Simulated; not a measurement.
# SrReP2: from a guess to a relaxed structure, part 2 of 2

Aim: relax a trial structure of SrReP2 and see where it ends.

DFT PBE, scalar-relativistic, plane waves, PAW. The steps go on from the part before.

### 4 Full relaxation

The end of the coarse run is made exact in the group found at a tolerance of 0.06 Å and reduced to its primitive cell.

Input file input.yaml:

```yaml
crystal:
  lattice:
    - [3.3571280455, 0.0, 0.0]
    - [-1.6785640228, 2.9073581712, 0.0]
    - [0.0, 0.0, 9.0434029116]
  atoms:
    - { symbol: Sr, position: [0.0, 0.0, 0.5] }
    - { symbol: Re, position: [0.6666666667, 0.3333333333, 0.0] }
    - { symbol: P, position: [0.0, 0.0, 0.8336758349] }
    - { symbol: P, position: [0.0, 0.0, 0.1663241651] }
basis:
  ecutwfc: 420
kpoints:
  mp_grid: { grid: [15, 15, 6] }
hamiltonian:
  xc: pbe
scf:
  occupations: { method: gaussian, width: 0.1 }
output:
  forces: true
  stress: true
  eigenvalues: true
relax:
  adjacent_minimum: "off"
  f_tol: 0.01
  max_steps: 80
  cell: { stress_tol: 0.05 }
```

On the command line:

```console
$ dft run input.yaml --threads 1 --pin off --max-ram 2048MiB --backend cpu --events-out ev --progress --plain --runs-dir out
```

Standard output, cut to the lines that bear on the results:

```text
Warning: RAYON_NUM_THREADS=1 ignored (pool sized by the plan → 1); use --threads N
[...]
Pseudopotentials: kind: paw
Pseudopotential: Sr, paw, valence charge 10, recommended cutoff 420 eV (normal), Sr.paw
Pseudopotential: Re, paw, valence charge 15, recommended cutoff 420 eV (normal), Re.paw
Pseudopotential: P, paw, valence charge 5, recommended cutoff 420 eV (normal), P.paw
Functional definition: PBE
[...]
Crystal: 4 atoms, lattice volume = 88.267 Å³
Basis set: ecut = 420 eV, 1747 PW (Γ), exchange–correlation on 48×48×128 points (8 copies of the dense FFT grid, shifted against one another)
Bands: 22, of which v1, the nominal top of the filled ones, is band 18 counted from 1 (17 counted from 0)
Symmetry: 12 space group operations
Space group: P-6m2 (ITA 187), of the structure as read, at distance tolerance 4.5e-5 Å
k-points: 108 of 1350 (time reversal used)
[...]
       -0.007431       0.000000      -0.000000
        0.000000      -0.007431      -0.000000
       -0.000000      -0.000000      -0.003494
  P = ⅓ Tr σ = -0.0061 GPa (-0.061 kbar)
--- Band table (eV; the first three rows and the last of 108) ---
[... band rows left out ...]
[...]
--- Relaxed structure (3 steps of the walk, 3 accepted, 1 SCFs on fresh bases) ---
  F+E_penalty+E_count = -15923.76558896 eV   max|allowed force component| = 6.865e-4 eV/Å   (the final SCF, on the basis selected at the relaxed cell)
  cell:  # Å, volume = 88.3633 Å³
    - [3.3595184071401913, 2.8888143442258316e-11, 0.0]
    - [-1.6797592035951134, 2.909428285050395, 0.0]
    - [0.0, 0.0, 9.040388829560039]
  atoms:
    - { symbol: Sr, position: [-1.1564823173717235e-17, 5.078652865396734e-33, 0.49999999999999994] }
    - { symbol: Re, position: [0.6666666666666665, 0.33333333333333326, 2.3977747825319052e-20] }
    - { symbol: P, position: [-1.1564823173717246e-17, -2.5172453332949063e-33, 0.8341799162980884] }
    - { symbol: P, position: [-1.1564823173717246e-17, -2.870542923952062e-33, 0.16582008370191148] }
```

It took 72 s on 1 thread of Arm Neoverse V2, shared host; peak memory 0.46 GiB.

The steps of the relaxation:

| step | energy from step 1 (eV/cell) | largest force component (eV/Å) | pressure (GPa) | volume (Å³) |
| --- | --- | --- | --- | --- |
| 1 | 0.0000 | 0.0759 | -0.14 | 88.27 |
| 2 | -0.0001 | 0.0564 | 0.07 | 88.48 |
| 3 | -0.0003 | 0.0007 | -0.01 | 88.36 |
| 4 | -0.0003 | 0.0007 | -0.01 | 88.36 |

Step 1 is the start. Step 4 repeats the geometry before it on a plane-wave basis chosen anew for that cell, so its energy need not be comparable with the rows above.

|  | before | after | change |
| --- | --- | --- | --- |
| a (Å) | 3.357 | 3.360 | +0.1 % |
| b (Å) | 3.357 | 3.360 | +0.1 % |
| c (Å) | 9.043 | 9.040 | 0.0 % |
| volume (Å³/atom) | 22.07 | 22.09 | +0.1 % |
| shortest distance (Å) | 2.453 | 2.451 | -0.1 % |
| space group (0.01 Å) | P-6m2 | P-6m2 | same |

The run keeps the 12 symmetry operations of the start, so it could not have lowered the symmetry.

### 5 Outcome

The summary covers parts 1 to 2. Changes of volume or cell count from the first structure of part 1.

| quantity | value |
| --- | --- |
| symmetry at the end (tolerance 0.05 Å) | space group P-6m2 (No. 187) |
| conventional cell | a = 3.360 Å, b = 3.360 Å, c = 9.040 Å, α = 90.00°, β = 90.00°, γ = 120.00° |
| volume | 22.09 Å³/atom |
| energy over the elements, black P | -0.03 eV/atom |
| gap on the mesh | none (metal) |

In words: The space group P-6m2 (No. 187) is kept, and the volume per atom grows by 15.3 % from the first guess. The formation energy of this structure is too near zero to say whether it is bound against the elements. No finished test with a distortion of lower symmetry is shown, so the end may be a saddle point. The runs treat Re without spin-orbit coupling.
